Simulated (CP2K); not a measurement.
# CH3F3Si (methyltrifluorosilane): PM3

Aim: the energy change on altering one bond length of CH3F3Si (methyltrifluorosilane) at PM3, from 2 runs. 

The calculation is run with CP2K 2026.2.

4 further runs of the same task are left out: 1 that didn't finish, 3 set aside as unsound or not needed.

## 1. The molecule

The species is CH3F3Si (8 atoms), meant as a singlet with charge 0. As SMILES, `C[Si](F)(F)F`. Geometry: relaxed at PBE0-D4/def2-TZVP.

Bond lengths: C1–Si2 1.828 Å, Si2–F3 1.579 Å, Si2–F4 1.579 Å, Si2–F5 1.579 Å, C1–H6 1.092 Å, C1–H7 1.092 Å, C1–H8 1.092 Å. Some angles: C1–Si2–F3 111.8°, C1–Si2–F4 111.8°, C1–Si2–F5 111.8°, F3–Si2–F4 107.1°, F3–Si2–F5 107.1°, F4–Si2–F5 107.1°, Si2–C1–H6 110.5°, Si2–C1–H7 110.5°, Si2–C1–H8 110.5°, H6–C1–H7 108.4°.

## 2. A single-point energy at PM3

job.inp

```
&GLOBAL
  PROJECT_NAME job
  RUN_TYPE ENERGY
  PRINT_LEVEL MEDIUM
&END GLOBAL

&FORCE_EVAL
  METHOD QS
  &DFT
    CHARGE 0
    MULTIPLICITY 1
    &QS
      METHOD PM3
      EPS_DEFAULT 1.0E-10
      &SE
        &COULOMB
          CUTOFF [angstrom] 50
          RC_RANGE [angstrom] 0
        &END COULOMB
        &EXCHANGE
          CUTOFF [angstrom] 50
          RC_RANGE [angstrom] 0
        &END EXCHANGE
      &END SE
    &END QS
    &POISSON
      PERIODIC NONE
      POISSON_SOLVER ANALYTIC
    &END POISSON
    &SCF
      SCF_GUESS ATOMIC
      EPS_SCF 1.0E-06
      MAX_SCF 40
      &OT ON
        MINIMIZER DIIS
        PRECONDITIONER FULL_SINGLE_INVERSE
      &END OT
      &OUTER_SCF
        EPS_SCF 1.0E-06
        MAX_SCF 8
      &END OUTER_SCF
    &END SCF
    &PRINT
      &MOMENTS
        PERIODIC F
        REFERENCE COM
        MAX_MOMENT 1
      &END MOMENTS
      &MO_CUBES
        NLUMO 5
        NHOMO -1
        WRITE_CUBE F
      &END MO_CUBES
      &HIRSHFELD OFF
      &END HIRSHFELD
    &END PRINT
  &END DFT
  &SUBSYS
    &CELL
      ABC [angstrom] 11.6 10.9 11.5
      PERIODIC NONE
    &END CELL
    &COORD
      C     -0.805300    -0.182700     0.524000
      Si     0.702800     0.141500    -0.456400
      F      1.973400    -0.547200     0.179200
      F      0.569400    -0.403000    -1.932400
      F      1.014000     1.686000    -0.557800
      H     -1.002200    -1.255200     0.579500
      H     -0.690300     0.199900     1.540100
      H     -1.669800     0.303700     0.067900
    &END COORD
    &TOPOLOGY
      &CENTER_COORDINATES
      &END CENTER_COORDINATES
    &END TOPOLOGY
  &END SUBSYS
&END FORCE_EVAL
```

The run is started by

```bash
OMP_NUM_THREADS=1 cp2k.psmp -i job.inp -o job.out
```

The program printed:

```text
CP2K| version string:                                       CP2K version 2026.2
[...]
 GLOBAL| Method name                                                        CP2K
[...]
 GLOBAL| Run type                                                         ENERGY
[...]
                             - Atoms:                                          8
[...]
                             - Spherical basis functions:                     23
[...]
 Number of electrons:                                                         32
[...]
     1 OT DIIS     0.80E-01    0.0     0.22777101       -53.5317879440 -5.35E+01
[...]
    10 OT DIIS     0.80E-01    0.0     0.00000079       -57.5186385154 -4.64E-11
  *** SCF run converged in    10 steps ***
  Core-core repulsion energy [eV]:                           2143.37840031229371
  Core Hamiltonian energy [eV]:                             -2699.19730338832869
  Two-electron integral energy [eV]:                        -2018.68569694452935
  Electronic energy [eV]:                                   -3708.54015186059360
  Total energy [eV]:                                        -1565.16175154829989
  Atomic reference energy [eV]:                              1552.13583980520821
  Heat of formation [kcal/mol]:                              -300.38468460508346
[...]
 SE_DIPOLE| Moment [Debye]          1.49661210       0.32145637      -0.97354297
 SE_DIPOLE| Derivative [a.u.]       0.00000000       0.00000000       0.00000000
 *** WARNING in qs_scf_post_se.F:140 :: Printing of MO cube files not ***
 *** implemented for Semi-Empirical method.                           ***
 ENERGY| Total FORCE_EVAL ( QS ) energy [hartree]            -57.518638515372331
[...]
```

Wall time 0.67 s (1 thread of Arm Neoverse V1, shared host).

## 3. The distorted shape

qs.inp

```
&GLOBAL
   PROJECT_NAME qs
   RUN_TYPE ENERGY
   PRINT_LEVEL MEDIUM
&END

&FORCE_EVAL
   METHOD QS
   &DFT
      &QS
         METHOD PM3
         EPS_DEFAULT 1.0E-10
         &SE
            &COULOMB
               CUTOFF [angstrom] 50
               RC_RANGE [angstrom] 0
            &END
            &EXCHANGE
               CUTOFF [angstrom] 50
               RC_RANGE [angstrom] 0
            &END
         &END
      &END
      &POISSON
         PERIODIC NONE
         POISSON_SOLVER ANALYTIC
      &END
      &SCF
         SCF_GUESS ATOMIC
         EPS_SCF 1.0E-06
         MAX_SCF 40
         &OT
            MINIMIZER DIIS
            PRECONDITIONER FULL_SINGLE_INVERSE
         &END
         &OUTER_SCF
            EPS_SCF 1.0E-06
            MAX_SCF 8
         &END
      &END
      &PRINT
         &MOMENTS
            PERIODIC F
            REFERENCE COM
            MAX_MOMENT 1
         &END
         &MO_CUBES
            NLUMO 5
            NHOMO -1
            WRITE_CUBE F
         &END
         &HIRSHFELD OFF
         &END
      &END
   &END
   &SUBSYS
      &CELL
         ABC 12.7 10.9 11.5
         PERIODIC NONE
      &END
      &COORD
         C     -1.821778     0.368259     0.015521
         Si    -0.313678     0.692459    -0.964879
         F      1.973400    -0.547200     0.179200
         F     -0.447078     0.147959    -2.440879
         F     -0.002478     2.236959    -1.066279
         H     -2.018678    -0.704241     0.071021
         H     -1.706778     0.750859     1.031621
         H     -2.686278     0.854659    -0.440579
      &END
      &TOPOLOGY
         &CENTER_COORDINATES
         &END
      &END
   &END
&END
```

The run is started by

```bash
OMP_NUM_THREADS=1 cp2k.psmp qs.inp > qs.out
```

The program printed:

```text
CP2K| version string:                                       CP2K version 2026.2
[...]
 GLOBAL| Method name                                                        CP2K
[...]
 GLOBAL| Run type                                                         ENERGY
[...]
                             - Atoms:                                          8
[...]
                             - Spherical basis functions:                     23
[...]
 Number of electrons:                                                         32
[...]
     1 OT DIIS     0.80E-01    0.0     0.21941574       -53.7111869192 -5.37E+01
[...]
    13 OT DIIS     0.80E-01    0.0     0.00000085       -57.3158994040 -7.44E-11
  *** SCF run converged in    13 steps ***
  Core-core repulsion energy [eV]:                           1923.00914541329144
  Core Hamiltonian energy [eV]:                             -2706.16667887021595
  Two-electron integral energy [eV]:                        -1552.97481262082874
  Electronic energy [eV]:                                   -3482.65408518063032
  Total energy [eV]:                                        -1559.64493976733888
  Atomic reference energy [eV]:                              1552.13583980520821
  Heat of formation [kcal/mol]:                              -173.16397257097674
[...]
 SE_DIPOLE| Moment [Debye]          6.00801907      -2.08783099       1.22834571
 SE_DIPOLE| Derivative [a.u.]       0.00000000       0.00000000       0.00000000
 *** WARNING in qs_scf_post_se.F:140 :: Printing of MO cube files not ***
 *** implemented for Semi-Empirical method.                           ***
 ENERGY| Total FORCE_EVAL ( QS ) energy [hartree]            -57.315899404048828
[...]
```

Wall time 0.71 s (1 thread of Arm Neoverse V1, shared host).

## 4. What came out

At PM3:

```
                                                          quantity            value
                                         first shape: total energy     -57.51864 Eh
                                        first shape: dipole moment           1.81 D
                                    first shape: heat of formation  -300.4 kcal/mol
                                     distorted shape: total energy     -57.31590 Eh
                                    distorted shape: dipole moment           6.48 D
                                distorted shape: heat of formation  -173.2 kcal/mol
energy change with the Si2–F3 bond stretched from 1.579 to 2.842 Å         5.517 eV
```

**Reading.** One bond (distorted shape) is far stretched, which a spin-restricted single reference describes badly. With the Si2–F3 bond stretched from 1.579 to 2.842 Å the energy rises by 5.52 eV (532 kJ/mol). The first shape isn't relaxed at this level, so the change isn't measured from a minimum. A restricted reference can't describe the breaking bond well at this length.
